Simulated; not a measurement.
# BF (SMILES [B]F) at SVWN5/def2-TZVPPD

Aim: the electronic atomisation energy of BF at SVWN5/def2-TZVPPD, from 3 runs. 

The calculation is run with an electronic-structure code.

39 further runs of the same task are left out: 1 that didn't finish, 38 set aside as unsound or not needed.

### 1 The system as given

The species is BF (2 atoms), meant as a singlet with charge 0. SMILES: `[B]F`. The coordinates come from a PBE0-D4/def2-TZVP relaxation.

Bond lengths: B1–F2 1.263 Å.

### 2 A single-point energy at SVWN5/def2-TZVPPD

File run.yaml:

```yaml
crystal:
  periodic: [false, false, false]
  atoms:
    - {symbol: B, position_ang: [0.000000, -0.000000, -0.009350]}
    - {symbol: F, position_ang: [-0.000000, 0.000000, 1.253740]}
basis:
  gaussian: {orbitals: def2-TZVPPD.json}
hamiltonian: {xc: {name: SVWN5}}
accuracy: high
output: {orbitals: {seedname: orbitals}}
```

The basis set def2-TZVPPD is read from a file made from the Basis Set Exchange's data (not shown).

The run is started by

```
$ dft run run.yaml --threads 1 --pin off --max-ram 3480MiB --events-out events.jsonl --progress --plain --runs-dir runs
```

The program printed:

```text
Warning: RAYON_NUM_THREADS=1 ignored (pool sized by the plan → 1); use --threads N
Functional definition: SVWN5
  name "SVWN5"
  exchange = slater_x
  correlation = vwn5_c
1035 factors; integrals over basis functions are off by at most 3.7e-9 eV
mean field evaluation 1: about -3367.8662 eV, gradient 2.4e1 eV
mean field evaluation 2: about -3365.9424 eV, gradient 4.6e1 eV
mean field evaluation 4: about -3368.6877 eV, gradient 6.0e-1 eV
mean field evaluation 8: about -3368.6891 eV, gradient 1.3e-2 eV
mean field evaluation 16: about -3368.6891 eV, gradient 2.1e-7 eV
mean field -3368.68906654 eV, -123.7970398161 hartree, gradient 3.7e-8 eV, S^2 0.000000; 0 other end points of the search recorded, 0 dependent functions left out
reference -3368.68906960 eV, -123.7970399282 hartree; 7, 7 occupied and 70, 70 virtual orbitals, 1035 factors
Total energy: -3368.68906960 eV, -123.7970399282 hartree
```

Wall time 1.1 s (1 thread of Arm Neoverse V1, shared host); peak memory 0.12 GiB.

### 3 The B atom at the same level

File job.yaml:

```yaml
crystal:
  periodic: [false, false, false]
  atoms:
    - {symbol: B, position_ang: [0.000000, 0.000000, 0.000000]}
basis:
  gaussian: {orbitals: def2-TZVPPD.json}
magnetization: {spin_polarized: true, initial_magnetization: 1}
hamiltonian: {xc: {name: SVWN5}}
accuracy: high
```

The basis set def2-TZVPPD is read from a file made from the Basis Set Exchange's data (not shown).

Run the same way, it converges to -24.35398 Eh (log not shown).

### 4 The F atom, same level

File run.yaml:

```yaml
crystal:
  periodic: [false, false, false]
  atoms:
    - {symbol: F, position_ang: [0.000000, 0.000000, 0.000000]}
basis:
  gaussian:
    orbitals: def2-TZVPPD.json
magnetization:
  spin_polarized: true
  initial_magnetization: 1
hamiltonian:
  xc: {name: SVWN5}
accuracy: high
```

The basis set def2-TZVPPD is read from a file made from the Basis Set Exchange's data (not shown).

Run the same way, it converges to -99.10846 Eh (log not shown).

### 5 What came out

At SVWN5/def2-TZVPPD:

```
                     quantity          value
       molecule: total energy  -123.79704 Eh
        molecule: HOMO energy       -6.82 eV
        molecule: LUMO energy       -2.35 eV
      molecule: HOMO–LUMO gap        4.47 eV
         B atom: total energy   -24.35398 Eh
                 B atom: ⟨S²⟩          0.752
         F atom: total energy   -99.10846 Eh
                 F atom: ⟨S²⟩          0.751
electronic atomisation energy       9.105 eV
```

**Reading.** Taking the molecule apart into free atoms costs 9.10 eV (210 kcal/mol), before zero-point energy and without spin-orbit coupling.
